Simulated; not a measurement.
# 12 H2 in a periodic box: molecular dynamics, part 2 of 3

The plan is to see how the packed molecules move, order and perhaps react. The start is relaxed first. Runs: 300 steps of 0.5 fs under a Langevin thermostat at 700 K; 400 steps of 0.5 fs under a Nosé-Hoover thermostat at 700 K. The molecules were packed at random to 0.101 g/cm³.

DFT PBE+D3(BJ), plane waves, PAW, scalar-relativistic, no spin polarisation.

### Step 6. The trajectory

One step in 12; energies are changes from step 0; msd is the mean square displacement from the start, the centre of mass held:

| time (fs) | T (K) | potential energy change (meV/atom) | msd H (Å²) |
| --- | --- | --- | --- |
| 0.0 | 671 | 0.0 | 0.000 |
| 6.0 | 579 | 10.4 | 0.025 |
| 12.0 | 557 | 9.0 | 0.088 |
| 18.0 | 656 | 20.8 | 0.185 |
| 24.0 | 621 | 22.7 | 0.294 |
| 30.0 | 636 | 22.8 | 0.419 |
| 36.0 | 641 | 22.8 | 0.563 |
| 42.0 | 647 | 30.8 | 0.718 |
| 48.0 | 582 | 37.3 | 0.874 |
| 54.0 | 506 | 34.1 | 1.014 |
| 60.0 | 539 | 30.1 | 1.127 |
| 66.0 | 495 | 25.4 | 1.258 |
| 72.0 | 564 | 15.9 | 1.358 |
| 78.0 | 699 | 12.9 | 1.463 |
| 84.0 | 772 | 15.6 | 1.602 |
| 90.0 | 786 | 11.9 | 1.723 |
| 96.0 | 723 | 20.3 | 1.879 |
| 102.0 | 853 | 16.9 | 1.974 |
| 108.0 | 750 | 25.8 | 2.072 |
| 114.0 | 768 | 22.9 | 2.155 |
| 120.0 | 655 | 29.9 | 2.289 |
| 126.0 | 734 | 31.8 | 2.420 |
| 132.0 | 666 | 30.8 | 2.544 |
| 138.0 | 875 | 28.3 | 2.629 |
| 144.0 | 707 | 17.1 | 2.658 |
| 150.0 | 592 | 17.2 | 2.702 |

time (fs), T (K) and a bar:
```
      0.0        671 ###############
      6.5        578 #########
     13.0        614 ############
     19.5        581 ##########
     26.0        638 #############
     32.5        636 #############
     39.0        597 ###########
     45.5        610 ###########
     52.0        431 
     58.5        615 ############
     65.0        595 ###########
     71.5        519 ######
     78.5        692 #################
     85.0        760 #####################
     91.5        710 ##################
     98.0        623 ############
    104.5        699 #################
    111.0        703 #################
    117.5        735 ####################
    124.0        787 #######################
    130.5        763 #####################
    137.0        898 ##############################
    143.5        726 ###################
    150.0        592 ##########
```

Pair distribution over the second half of the run:

| r (Å) | g H–H |
| --- | --- |
| 0.68 | 7.72 |
| 0.84 | 7.13 |
| 1.00 | 0.02 |
| 1.16 | 0.00 |
| 1.32 | 0.00 |
| 1.48 | 0.00 |
| 1.64 | 0.00 |
| 1.80 | 0.06 |
| 1.96 | 0.18 |
| 2.12 | 0.38 |
| 2.28 | 0.60 |
| 2.44 | 0.73 |
| 2.60 | 1.05 |
| 2.76 | 1.45 |
| 2.92 | 1.43 |
| 3.08 | 1.19 |
| 3.24 | 1.15 |
| 3.40 | 1.16 |
| 3.56 | 1.14 |

First peaks of g(r) (not always the tallest), and, where a minimum follows, the mean number of second-named atoms round a first-named one up to the next minimum:

| pair | peak (Å) | height | minimum (Å) | neighbours |
| --- | --- | --- | --- | --- |
| H–H | 0.76 | 11.8 | 1.08 | 1.0 |

### Step 7. Positions and forces

Positions (Å) and forces (eV/Å):

```xyz
24
Lattice="7.343 0.000 0.000 0.000 7.343 0.000 0.000 0.000 7.343" Properties=species:S:1:pos:R:3:forces:R:3 pbc="T T T" time_fs=37.5 T=654 dE=0.5507
H     2.903    3.426    2.796   -0.608    0.578   -0.096
H     2.404    4.007    2.838    0.258   -0.488   -0.167
H     3.913    2.251    3.491   -0.008   -0.411   -0.330
H     4.242    2.544    4.080    0.412    0.029    0.446
H     2.047    1.602    5.362    0.513    1.028   -0.386
H     1.752    0.983    5.569   -0.582   -1.187    0.358
H     6.686    3.730    4.638    0.423   -0.082    0.147
H     7.367    3.538    4.925   -0.416    0.125   -0.206
H     6.170    5.863   -0.380   -0.044   -0.559    0.460
H     6.210    5.248    0.086   -0.119    0.605   -0.442
H     2.594    3.488    5.894    2.342   -0.009   -0.561
H     3.413    3.451    5.670   -2.204    0.158    0.655
H     1.371    5.019    7.262   -0.083   -0.100   -0.315
H     1.112    4.799    6.582    0.141    0.148    0.371
H     1.024    5.514    2.949    0.316    0.189    0.257
H     0.442    5.330    2.535   -0.416   -0.069   -0.276
H     6.514    0.505    3.914    0.208    0.680    0.077
H     6.733    1.247    3.940   -0.208   -0.742    0.034
H     4.048    5.525    3.680    0.038    0.201   -0.269
H     4.034    5.836    2.988    0.064   -0.068    0.315
H     6.790    1.440    1.219   -0.514    0.804   -1.752
H     6.985    1.155    1.829    0.554   -0.799    1.754
H     6.181    1.855    6.762   -0.266    0.229    0.378
H     6.509    1.515    6.198    0.198   -0.258   -0.455
24
Lattice="7.343 0.000 0.000 0.000 7.343 0.000 0.000 0.000 7.343" Properties=species:S:1:pos:R:3:forces:R:3 pbc="T T T" time_fs=75.0 T=603 dE=0.3798
H     2.790    2.991    1.910    0.019   -0.079   -0.071
H     2.502    3.583    2.263   -0.045    0.074    0.029
H     4.375    2.537    4.103   -0.458    1.151    1.205
H     4.157    3.076    4.680    0.521   -1.225   -1.311
H     1.473    1.261    5.122    0.327   -1.032    2.307
H     1.571    0.908    5.906   -0.278    1.028   -2.299
H     7.018    3.648    4.667   -0.041    0.640   -0.034
H     7.116    2.921    4.677    0.111   -0.542   -0.026
H     5.521    5.730   -0.849   -0.109   -0.104   -1.315
H     5.562    5.788   -0.137    0.034    0.103    1.315
H     2.760    3.650    5.903    0.449    0.981    0.981
H     3.028    4.198    6.422   -0.484   -0.960   -0.879
H     0.805    5.750    7.148   -0.001    0.035   -0.013
H     0.977    5.361    6.532    0.024    0.012   -0.004
H     0.333    5.658    2.470    0.281    0.819    0.562
H     0.124    5.082    2.086   -0.296   -0.818   -0.526
H     6.195    0.668    3.847    0.674   -0.340    0.253
H     6.859    0.364    4.109   -0.704    0.281   -0.273
H     4.327    5.872    3.116    0.399   -0.024    0.017
H     3.590    5.925    3.094   -0.392    0.038   -0.008
H     7.306    1.967    1.489   -0.262   -1.728   -0.232
H     7.170    1.171    1.372    0.303    1.732    0.273
H     5.613    1.673    6.591    0.306    0.001   -0.136
H     6.309    1.712    6.288   -0.377   -0.043    0.185
24
Lattice="7.343 0.000 0.000 0.000 7.343 0.000 0.000 0.000 7.343" Properties=species:S:1:pos:R:3:forces:R:3 pbc="T T T" time_fs=112.5 T=766 dE=0.4253
H     2.361    3.309    1.583   -0.638   -0.173    0.103
H     1.598    3.214    1.621    0.839    0.015    0.052
H     4.494    2.944    4.565    0.735    0.714   -0.217
H     5.066    3.462    4.420   -0.847   -0.702    0.186
H     1.600    1.104    5.622    0.566    0.830   -0.053
H     1.201    0.499    5.637   -0.387   -0.675    0.039
H     7.612    3.716    4.475    0.856    1.218    0.036
H     7.213    3.126    4.458   -0.760   -1.215   -0.015
H     5.059    6.298   -0.862   -0.064   -0.187    0.122
H     4.825    5.676   -0.500    0.073    0.232   -0.122
H     3.266    4.133    6.677    1.490   -0.361   -1.555
H     2.779    4.252    7.163   -1.490    0.373    1.404
H     0.574    6.239    6.983    0.334    0.094    0.496
H     0.172    6.049    6.400   -0.342   -0.248   -0.418
H     1.045    5.447    2.287    0.184    0.306    0.123
H     0.498    4.997    2.075   -0.310   -0.075   -0.058
H     6.872   -0.059    4.640   -0.595    0.171   -0.279
H     6.178    0.130    4.369    0.523   -0.153    0.178
H     4.540    6.488    3.197   -1.026   -1.069   -0.206
H     3.990    5.912    3.097    0.990    1.047    0.179
H     7.412    1.367    1.208    0.581    1.019   -0.835
H     7.720    1.937    0.734   -0.558   -1.160    0.926
H     5.475    1.541    6.556    0.306    0.606    0.712
H     5.766    1.990    7.128   -0.462   -0.607   -0.799
24
Lattice="7.343 0.000 0.000 0.000 7.343 0.000 0.000 0.000 7.343" Properties=species:S:1:pos:R:3:forces:R:3 pbc="T T T" time_fs=150.0 T=592 dE=0.4130
H     2.428    2.758    1.669    0.207    0.066   -0.152
H     2.019    2.599    2.267   -0.076   -0.021    0.258
H     5.234    3.375    4.673    0.806   -1.233    3.209
H     5.076    3.608    4.064   -0.865    1.196   -3.207
H     2.347    0.748    5.562    0.182   -0.012    0.015
H     1.606    0.786    5.486   -0.144    0.006   -0.008
H     8.045    3.753    4.507   -0.505   -1.272   -0.274
H     7.747    3.030    4.344    0.553    1.268    0.301
H     4.847    6.005   -0.578   -0.086    0.368   -0.761
H     4.823    6.309   -1.291   -0.004   -0.291    0.739
H     3.776    4.096    7.106   -0.837    0.208    0.324
H     3.083    4.292    7.402    0.738   -0.218   -0.319
H    -0.384    6.213    6.748    1.780    0.121    0.154
H     0.425    6.278    6.822   -1.657   -0.156   -0.150
H     0.590    5.719    2.462   -0.400   -0.297   -0.310
H     0.057    5.340    2.059    0.431    0.302    0.320
H     6.446    0.163    4.632    0.702   -1.235   -0.455
H     6.140    0.767    4.847   -0.617    1.373    0.443
H     5.098    6.486    3.418   -0.084   -0.170   -0.068
H     4.938    5.750    3.381   -0.014    0.124   -0.024
H     7.742    1.981    0.793    0.181    0.753   -0.029
H     7.548    1.281    0.801   -0.271   -0.821   -0.022
H     5.177    1.766    6.692   -0.317    1.148    1.270
H     5.033    2.315    7.278    0.295   -1.208   -1.253
```

Reading of run 1. Against a set 700 K the second half averages 718 K with a spread of 68 K (in equilibrium 24 atoms would scatter by about 117 K, over a far longer run). Over the second half H atoms stand 1.5 Å (root mean square) from where they began, and the farthest move is 2.5 Å.

### Step 8. Run 2

400 steps of 0.5 fs under a Nosé-Hoover thermostat at 700 K, starting from the last frame of an earlier run, with new velocities. H is given a mass of 2.014 u.

The input, input.yaml:

```yaml
crystal:
  lattice:
    - [7.34342, 0.0, 0.0]
    - [0.0, 7.34342, 0.0]
    - [0.0, 0.0, 7.34342]
  atoms:
    - { symbol: H, position: [0.33060586, 0.37559937, 0.22723269] }
    - { symbol: H, position: [0.27488037, 0.353949, 0.30875717] }
    - { symbol: H, position: [0.71276947, 0.4595818, 0.63630276] }
    - { symbol: H, position: [0.69122929, 0.49133765, 0.55340882] }
    - { symbol: H, position: [0.31961518, 0.10184124, 0.75740311] }
    - { symbol: H, position: [0.2186892, 0.10708584, 0.74700833] }
    - { symbol: H, position: [1.09558066, 0.51105616, 0.61371048] }
    - { symbol: H, position: [1.05489704, 0.41258247, 0.59156102] }
    - { symbol: H, position: [0.66004525, 0.81773349, -0.07876794] }
    - { symbol: H, position: [0.65682043, 0.85917666, -0.17582155] }
    - { symbol: H, position: [0.51421262, 0.55785201, 0.96768171] }
    - { symbol: H, position: [0.41986111, 0.5844928, 1.0080246] }
    - { symbol: H, position: [-0.05232331, 0.84606816, 0.91891766] }
    - { symbol: H, position: [0.05784845, 0.85494407, 0.92901144] }
    - { symbol: H, position: [0.08035424, 0.77882098, 0.33529736] }
    - { symbol: H, position: [0.00778624, 0.72717556, 0.28039444] }
    - { symbol: H, position: [0.8778658, 0.02217461, 0.63072013] }
    - { symbol: H, position: [0.8361766, 0.10447332, 0.65999205] }
    - { symbol: H, position: [0.69417064, 0.88320347, 0.46547254] }
    - { symbol: H, position: [0.67237106, 0.78305415, 0.46035173] }
    - { symbol: H, position: [1.05424917, 0.26980875, 0.10796654] }
    - { symbol: H, position: [1.02784041, 0.1744552, 0.10912857] }
    - { symbol: H, position: [0.70497152, 0.24044814, 0.91125817] }
    - { symbol: H, position: [0.68538637, 0.31529845, 0.99108936] }
basis:
  ecutwfc: 420.0
kpoints:
  mp_grid: { grid: [1, 1, 1] }
hamiltonian:
  xc: pbe
  dispersion: d3bj
scf:
  occupations: { method: fermi_dirac, width: 0.02 }
  lower_state_search: "off"
md:
  timestep: 0.5
  n_steps: 400
  ensemble: nvt_nose_hoover
  temperature: 700.0
  initial_velocities: maxwell_boltzmann
  seed: 151982
  nose_hoover: { tau: 100.0, chain_length: 3 }
  masses: [{ species: H, mass: 2.014 }]
```

On the command line:

```console
dft run input.yaml --threads 1 --pin off --max-ram 3072MiB --backend cpu --events-out ev --progress --plain --runs-dir out
```

Output, cut to the lines that bear on the results:

```text
Warning: md: disabling space-group detection — thermal motion breaks the input geometry's symmetry, so no spatial operation reduces the k-mesh or symmetrises the density; time reversal is kept, so that k and −k are solved as one point where they differ and the mesh holds both, and exact [...]
Warning: RAYON_NUM_THREADS=1 ignored (pool sized by the plan → 1); use --threads N
[...]
Pseudopotentials: kind: paw
Pseudopotential: H, paw, valence charge 1, recommended cutoff 420 eV (normal), H.paw
Functional definition: PBE
[...]
Crystal: 24 atoms, lattice volume = 396.000 Å³
[...]
md step     6: t =     3.00 fs  T =   730.0 K  F+E_penalty+E_count = -380.83763631 eV  E_kin = 2.170332 eV  conserved = -378.66733092 eV  (4 SCF iters)
[...]
md step     9: t =     4.50 fs  T =   713.5 K  F+E_penalty+E_count = -380.78711960 eV  E_kin = 2.121195 eV  conserved = -378.66593800 eV  (3 SCF iters)
[...]
md step    11: t =     5.50 fs  T =   689.3 K  F+E_penalty+E_count = -380.71398305 eV  E_kin = 2.049398 eV  conserved = -378.66457657 eV  (3 SCF iters)
md step    12: t =     6.00 fs  T =   684.9 K  F+E_penalty+E_count = -380.70110830 eV  E_kin = 2.036236 eV  conserved = -378.66485552 eV  (3 SCF iters)
```

### Step 9. The output, continued: dynamics from the last frame of the run before

The log, continued, cut to the lines that bear on the results:

```text
md step    13: t =     6.50 fs  T =   685.8 K  F+E_penalty+E_count = -380.70465202 eV  E_kin = 2.038986 eV  conserved = -378.66564240 eV  (3 SCF iters)
[...]
md step    25: t =    12.50 fs  T =   660.8 K  F+E_penalty+E_count = -380.62844153 eV  E_kin = 1.964532 eV  conserved = -378.66384653 eV  (3 SCF iters)
[...]
  atom   4  H      0.18227250     2.02119941    -1.06284833
  atom   5  H     -0.40644381     0.14865879    -0.51848910
  atom   6  H      0.34768906    -0.29955944     0.53387783
  atom   7  H      0.20222437     0.67474647    -0.21735853
  atom   8  H     -0.50920591    -0.64771115     0.41973669
[...]
--- MD trajectory: 400 steps, t = 0.0 → 200.0 fs ---
  final state: T = 743.1 K   F+E_penalty+E_count = -380.42364051 eV   E_kin = 2.209368 eV
  conserved energy: peak-to-peak 7.601e-3 eV (3.167e-4 eV/atom) over 200.0 fs
```

It took 4.3 min on 1 thread of Arm Neoverse V2, shared host; peak memory 0.31 GiB.

### Step 10. What the atoms did

The trajectory, every 16 steps (energies from step 0); msd is the mean square displacement from the start, the centre of mass held:

| time (fs) | T (K) | potential energy change (meV/atom) | conserved energy change (meV/atom) | msd H (Å²) |
| --- | --- | --- | --- | --- |
| 0.0 | 700 | 0.0 | 0.00 | 0.000 |
| 8.0 | 694 | 0.7 | -0.03 | 0.047 |
| 16.0 | 666 | 4.3 | 0.00 | 0.176 |
| 24.0 | 644 | 7.0 | 0.01 | 0.366 |
| 32.0 | 644 | 7.0 | -0.05 | 0.597 |
| 40.0 | 610 | 11.6 | 0.02 | 0.842 |
| 48.0 | 700 | 0.6 | -0.15 | 1.089 |
| 56.0 | 684 | 3.0 | -0.04 | 1.341 |
| 64.0 | 754 | -5.4 | -0.16 | 1.638 |
| 72.0 | 652 | 7.8 | 0.04 | 1.975 |
| 80.0 | 647 | 9.0 | -0.02 | 2.313 |
| 88.0 | 672 | 6.2 | -0.11 | 2.657 |
| 96.0 | 608 | 15.1 | 0.10 | 2.976 |
| 104.0 | 765 | -3.8 | -0.19 | 3.263 |
| 112.0 | 697 | 5.9 | 0.09 | 3.568 |
| 120.0 | 795 | -5.2 | -0.06 | 3.910 |
| 128.0 | 789 | -3.3 | -0.01 | 4.293 |
| 136.0 | 774 | -0.3 | 0.04 | 4.741 |
| 144.0 | 843 | -7.9 | -0.14 | 5.272 |
| 152.0 | 718 | 8.8 | 0.08 | 5.835 |
| 160.0 | 810 | -1.8 | -0.17 | 6.400 |
| 168.0 | 760 | 5.7 | -0.11 | 6.966 |
| 176.0 | 641 | 21.5 | 0.02 | 7.478 |
| 184.0 | 709 | 14.3 | -0.09 | 7.861 |
| 192.0 | 729 | 13.4 | 0.00 | 8.165 |
| 200.0 | 743 | 13.4 | 0.05 | 8.477 |

time (fs), T (K) and a bar:
```
      0.0        700 #############
      8.5        699 #############
     17.5        652 #######
     26.0        673 #########
     35.0        620 ###
     43.5        643 ######
     52.0        697 ############
     61.0        678 ##########
     69.5        729 ################
     78.5        613 ##
     87.0        699 #############
     95.5        597 
    104.5        756 ####################
    113.0        704 #############
    121.5        841 ##############################
    130.5        767 #####################
    139.0        807 ##########################
    148.0        796 ########################
    156.5        801 #########################
    165.0        731 ################
    174.0        654 #######
    182.5        689 ###########
    191.5        749 ###################
    200.0        743 ##################
```

Pair distribution over the second half of the run:

| r (Å) | g H–H |
| --- | --- |
| 0.68 | 7.62 |
| 0.84 | 7.16 |
| 1.00 | 0.04 |
| 1.16 | 0.00 |
| 1.32 | 0.01 |
| 1.48 | 0.04 |
| 1.64 | 0.04 |
| 1.80 | 0.13 |
| 1.96 | 0.23 |
| 2.12 | 0.44 |
| 2.28 | 0.57 |
| 2.44 | 0.71 |
| 2.60 | 1.04 |
| 2.76 | 1.09 |
| 2.92 | 1.09 |
| 3.08 | 1.21 |
| 3.24 | 1.33 |
| 3.40 | 1.27 |
| 3.56 | 1.25 |

First peaks of g(r) (not always the tallest), and, where a minimum follows, the mean number of second-named atoms round a first-named one up to the next minimum:

| pair | peak (Å) | height | minimum (Å) | neighbours |
| --- | --- | --- | --- | --- |
| H–H | 0.76 | 12.6 | 1.08 | 1.0 |

(Part 2 of 3 ends here.)
